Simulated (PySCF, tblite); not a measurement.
**C3H10AlAs: dynamics, then NMR shifts on frames**

Aim: move C3H10AlAs (`[H][As@OH2+]([H])([H])[AlH2-][CH2]C=C`) away from its starting geometry and see how NMR shifts follow the geometry.

The runs use tblite 0.8.0 and PySCF 2.14.0, with density-fitted response routines of our own; the level of theory stands in each step. All values are computed, except where a source is named. Atoms are numbered from 0 throughout.

### Step 1. Starting geometry

15 atoms, charge 0, multiplicity 1; geometry from: GFN2-xTB.

Bonds of the start (Å): C0–C1 1.33, C1–C2 1.48, C2–Al3 2.03, Al3–As4 2.63, C0–H5 1.08, C0–H6 1.08, C1–H7 1.08, C2–H8 1.10, C2–H9 1.10, Al3–H10 1.56, Al3–H11 1.57, As4–H12 1.50, As4–H13 1.49, As4–H14 1.48.

### Step 2. A short Langevin run with GFN2-xTB

Job settings and geometry (Å):

```
{"job": {"kind": "md", "xc": "GFN2-xTB", "basis": "xTB", "temperature": 600, "steps": 2000, "every": 50, "frames": 5}, "charge": 0, "multiplicity": 1}
C     -1.231965    -1.444523     0.111097
C     -1.549728    -0.165340    -0.088591
C     -1.155275     0.949498     0.799600
Al     0.639875     1.675502     0.192586
As     1.713301    -0.652882    -0.389064
H     -1.535420    -2.221935    -0.572337
H     -0.753382    -1.765525     1.028813
H     -2.099381     0.107804    -0.982698
H     -1.950070     1.704009     0.831195
H     -1.008673     0.580743     1.827482
H      1.724425     2.152288     1.209154
H      0.828367     2.217258    -1.265524
H      1.940983    -2.133396    -0.468475
H      3.132557    -0.390977    -0.773085
H      1.299972    -0.604535    -1.813067
```

With the program's defaults for keys left out, this is: GFN2-xTB Langevin dynamics, gas phase.

The run is started by

```bash
> OMP_NUM_THREADS=1 python probes_run.py task.json out
```

The driver reads the jobs from task.json and runs them one after another.

Log:

```text
t/fs     T/K      E/eV
    0.0   478.5   -405.63978
   25.0   362.2   -405.02101
   50.0   486.1   -405.02747
   75.0   410.3   -404.90621
  100.0   508.7   -405.05099
  125.0   397.5   -404.79069
  150.0   478.6   -405.08311
  175.0   327.9   -404.75539
  200.0   408.7   -404.77288
  225.0   417.6   -404.91855
  250.0   380.3   -404.70867
  275.0   477.5   -404.74029
  300.0   568.0   -404.66644
  325.0   501.0   -404.36531
  350.0   750.6   -405.11003
  375.0   508.2   -404.73508
  400.0   752.0   -404.93092
  425.0   519.7   -404.56277
  450.0   468.3   -404.68230
  475.0   464.7   -404.59826
  500.0   431.3   -404.68193
  525.0   526.5   -404.94248
  550.0   353.3   -404.61533
  575.0   538.3   -404.56579
  600.0   483.7   -404.59200
  625.0   677.6   -404.64305
  650.0   623.1   -404.08683
  675.0   883.1   -404.35708
  700.0  1138.2   -404.56366
  725.0   709.2   -404.13338
  750.0   713.6   -404.05942
  775.0   767.3   -404.46433
  800.0   739.3   -404.43453
  825.0   782.2   -404.38306
  850.0   709.4   -404.41128
  875.0   730.4   -404.44446
  900.0   723.7   -404.61864
  925.0   659.1   -404.45213
  950.0   638.4   -404.20831
  975.0   698.6   -404.45894
 1000.0   516.5   -404.10653
```

Distance from the start (root mean square after alignment): 0 fs 0.00 Å, 200 fs 0.60 Å, 400 fs 0.93 Å, 600 fs 1.14 Å, 800 fs 1.25 Å, 1000 fs 1.54 Å.

Positions (Å) and forces (eV/Å) at 1000 fs:

```xyz
15

C    -1.226   -0.968    2.156   -1.899   -0.347   -1.350
C    -0.753   -0.260    1.132    1.004   -0.062    0.403
C    -1.622    0.577    0.290   -0.134    2.395    2.339
Al   -1.251    2.573   -0.225    0.137   -1.430    1.869
As    2.288    1.612   -0.430    0.286    1.595    2.195
H    -0.611   -1.721    2.609   -0.212    0.222    0.612
H    -2.389   -1.022    2.196    2.143   -0.178    0.500
H     0.350   -0.153    1.037   -0.690   -0.346   -0.239
H    -1.944    0.220   -0.611   -0.308   -1.664   -2.692
H    -2.585    0.565    0.864    0.146    0.490   -0.260
H    -0.782    3.459    0.939    0.222    0.313   -0.133
H    -1.943    3.220   -1.358   -0.294    0.421   -1.004
H     2.389    3.166   -0.201   -0.459   -0.600   -0.671
H     3.502    1.786    0.535   -0.140   -0.697   -0.585
H     1.508    1.650    0.960    0.198   -0.113   -0.985
```

### Step 3. NMR shieldings: 250 fs, PBE0/pcSseg-1

Job settings and geometry (Å):

```
{"job": {"kind": "nmr", "xc": "PBE0", "basis": "pcSseg-1", "pop": false}, "charge": 0, "multiplicity": 1}
C     -1.942500    -1.587000     0.417300
C     -1.977400    -0.737000    -0.617000
C     -1.876300     0.777000    -0.504800
Al    -0.087200     1.657200    -0.184300
As     1.507300    -0.291100    -0.221400
H     -2.244100    -2.582400     0.382000
H     -1.899000    -1.410600     1.452800
H     -1.912500    -0.996900    -1.668300
H     -2.370100     1.208200    -1.430700
H     -2.464800     1.013500     0.365400
H     -0.136800     2.014800     1.495300
H      0.964100     2.704600    -1.137100
H      2.283500    -1.530300     0.051000
H      2.750300     0.446900    -0.325300
H      1.518100    -0.492400    -1.737300
```

Level: GIAO PBE0/pcSseg-1 NMR shielding, non-relativistic, gas phase.

Log:

```text
coarse grid: 53944 points
cycle   1  E = -2597.6783270640  dE = -6.743e-01  |g| = 7.998e-01  |ddm| = 3.387e+00
cycle   2  E = -2597.6664062318  dE =  1.192e-02  |g| = 6.999e-01  |ddm| = 9.518e-01
cycle   3  E = -2597.7397251009  dE = -7.332e-02  |g| = 1.076e-01  |ddm| = 6.256e-01
cycle   4  E = -2597.7424735653  dE = -2.748e-03  |g| = 2.827e-02  |ddm| = 1.204e-01
cycle   5  E = -2597.7426435342  dE = -1.700e-04  |g| = 5.390e-03  |ddm| = 2.524e-02
cycle   6  E = -2597.7426495014  dE = -5.967e-06  |g| = 1.373e-03  |ddm| = 6.581e-03
final grid: 112312 points
cycle   7  E = -2597.7426535727  dE =  2.440e-07  |g| = 1.729e-03  |ddm| = 3.384e-03
cycle   8  E = -2597.7426526226  dE =  9.501e-07  |g| = 2.552e-03  |ddm| = 4.218e-03
cycle   9  E = -2597.7426544325  dE = -1.810e-06  |g| = 3.335e-04  |ddm| = 2.449e-03
cycle  10  E = -2597.7426544640  dE = -3.144e-08  |g| = 3.998e-05  |ddm| = 3.163e-04
cycle  11  E = -2597.7426544643  dE = -3.010e-10  |g| = 6.023e-06  |ddm| = 3.498e-05
converged SCF energy = -2597.7426544643

GIAO shielding tensors (ppm)
atom      isotropic    diamagn.    paramagn.     s11        s22        s33       span
  0 C       77.555     249.696    -172.142    -19.269     74.204    177.729    196.998
  1 C       30.506     256.739    -226.234    -89.034     14.422    166.129    255.163
  2 C      156.495     250.670     -94.175    122.151    161.965    185.369     63.218
  3 Al     394.383     794.050    -399.667    332.483    408.833    441.833    109.350
  4 As    1923.449    2879.760    -956.311   1838.169   1937.080   1995.099    156.930
  5 H       27.499      30.245      -2.746     25.039     26.978     30.480      5.441
  6 H       26.800      32.545      -5.745     23.998     26.137     30.265      6.267
  7 H       24.505      31.110      -6.605     20.409     25.094     28.014      7.605
  8 H       29.176      28.279       0.897     25.678     27.478     34.373      8.695
  9 H       29.557      30.913      -1.356     25.679     28.155     34.836      9.157
 10 H       25.560      27.977      -2.417     22.872     24.139     29.669      6.798
 11 H       25.096      26.588      -1.493     21.489     24.330     29.467      7.978
 12 H       28.163      29.353      -1.190     20.692     22.069     41.728     21.036
 13 H       29.577      30.750      -1.172     21.577     23.535     43.620     22.043
 14 H       28.263      29.753      -1.489     21.257     23.039     40.494     19.237
```

Wall time 19 s (1 thread of Intel Xeon Platinum 8488C, shared host); peak memory 0.86 GiB.

Shifts follow as δ = σ(reference) − σ, with reference shieldings (ppm) from runs at the same level and on the same kind of geometry: 1H TMS 31.72, 13C TMS 186.9, 27Al AlH4- 490.0, 75As AsH3 1989. The references are single molecules in the gas phase. Shifts against hydride references such as AlH4− lie on their own scale. Each atom is listed at this fixed geometry, with no averaging over motion; a spectrum would average atoms that exchange fast.

```csv
atoms,environment,σ (ppm),δ (ppm)
C1,"carbon bonded to 2 C, H",30.5,156.4
C0,"carbon bonded to C, 2 H",77.6,109.4
C2,"carbon bonded to C, Al, 2 H",156.5,30.4
H7,hydrogen on a carbon bonded to 2 C,24.51,7.21
H11,"hydrogen on an aluminium bonded to C, As",25.10,6.62
H10,"hydrogen on an aluminium bonded to C, As",25.56,6.16
H6,hydrogen on a carbon bonded to C,26.80,4.92
H5,hydrogen on a carbon bonded to C,27.50,4.22
H12,hydrogen on an arsenic bonded to Al,28.16,3.55
H14,hydrogen on an arsenic bonded to Al,28.26,3.45
H8,"hydrogen on a carbon bonded to C, Al",29.18,2.54
H9,"hydrogen on a carbon bonded to C, Al",29.56,2.16
H13,hydrogen on an arsenic bonded to Al,29.58,2.14
Al3,"aluminium bonded to C, As, 2 H",394.4,95.6
As4,"arsenic bonded to Al, 3 H",1923,65
```

### Step 4. NMR shieldings: 425 fs, PBE0/pcSseg-1

Job settings and geometry (Å):

```
{"job": {"kind": "nmr", "xc": "PBE0", "basis": "pcSseg-1", "pop": false}, "charge": 0, "multiplicity": 1}
C     -2.145300    -1.218500     0.606600
C     -1.829000    -0.440400    -0.489100
C     -2.070100     1.087600    -0.505500
Al    -0.141000     1.646000     0.210400
As     1.864300    -0.232300    -0.122000
H     -1.668700    -2.143500     0.878800
H     -2.792200    -0.753800     1.404100
H     -1.178900    -0.757100    -1.211200
H     -1.919500     1.463400    -1.532900
H     -3.055800     1.345800    -0.086900
H      0.168200     1.705200     1.639100
H      0.679600     2.449800    -0.763300
H      0.608300    -0.674700     0.513100
H      2.165800     0.773200     1.097500
H      2.413000    -1.345200     0.598100
```

Level: GIAO PBE0/pcSseg-1 NMR shielding, non-relativistic, gas phase.

Log:

```text
coarse grid: 53944 points
cycle   1  E = -2597.6651416885  dE = -7.460e-01  |g| = 7.600e-01  |ddm| = 3.358e+00
cycle   2  E = -2597.6595542412  dE =  5.587e-03  |g| = 6.286e-01  |ddm| = 8.351e-01
cycle   3  E = -2597.7142169528  dE = -5.466e-02  |g| = 1.087e-01  |ddm| = 5.778e-01
cycle   4  E = -2597.7169281859  dE = -2.711e-03  |g| = 2.709e-02  |ddm| = 1.317e-01
cycle   5  E = -2597.7170951622  dE = -1.670e-04  |g| = 6.427e-03  |ddm| = 2.590e-02
cycle   6  E = -2597.7171037374  dE = -8.575e-06  |g| = 2.526e-03  |ddm| = 7.226e-03
final grid: 112312 points
cycle   7  E = -2597.7171288986  dE =  3.563e-06  |g| = 4.447e-03  |ddm| = 6.030e-03
cycle   8  E = -2597.7171154666  dE =  1.343e-05  |g| = 8.333e-03  |ddm| = 1.031e-02
cycle   9  E = -2597.7171341829  dE = -1.872e-05  |g| = 3.226e-04  |ddm| = 6.850e-03
cycle  10  E = -2597.7171342146  dE = -3.173e-08  |g| = 3.962e-05  |ddm| = 3.974e-04
cycle  11  E = -2597.7171342149  dE = -3.056e-10  |g| = 2.685e-06  |ddm| = 3.664e-05
converged SCF energy = -2597.7171342149

GIAO shielding tensors (ppm)
atom      isotropic    diamagn.    paramagn.     s11        s22        s33       span
  0 C       61.713     256.835    -195.121    -52.354     82.271    155.224    207.578
  1 C       25.400     262.858    -237.459   -105.036     14.664    166.572    271.608
  2 C      150.276     254.297    -104.021    111.770    155.207    183.852     72.083
  3 Al     334.899     795.399    -460.500    305.743    324.561    374.392     68.649
  4 As    1916.992    2880.601    -963.609   1600.551   1910.553   2239.873    639.322
  5 H       26.030      31.737      -5.707     21.823     26.207     30.059      8.236
  6 H       25.441      30.303      -4.862     22.478     24.874     28.971      6.493
  7 H       25.678      37.561     -11.883     19.767     27.602     29.666      9.899
  8 H       29.011      30.396      -1.385     26.250     27.320     33.463      7.213
  9 H       28.538      29.770      -1.232     25.286     27.271     33.058      7.772
 10 H       27.322      31.465      -4.144     22.649     27.271     32.044      9.395
 11 H       26.328      29.891      -3.563     21.990     26.372     30.622      8.632
 12 H       28.780      33.641      -4.861     20.398     22.568     43.373     22.975
 13 H       26.859      28.070      -1.211     18.556     23.645     38.376     19.821
 14 H       29.260      31.153      -1.893     21.682     23.801     42.299     20.617
```

It took 19 s on 1 thread of Intel Xeon Platinum 8488C, shared host; peak memory 0.87 GiB.

Key values: δ C1 161.5, C0 125.2, C2 36.6, Al3 155.1, H6 6.28, H7 6.04 ppm.

(Part 1 of 2 ends here.)
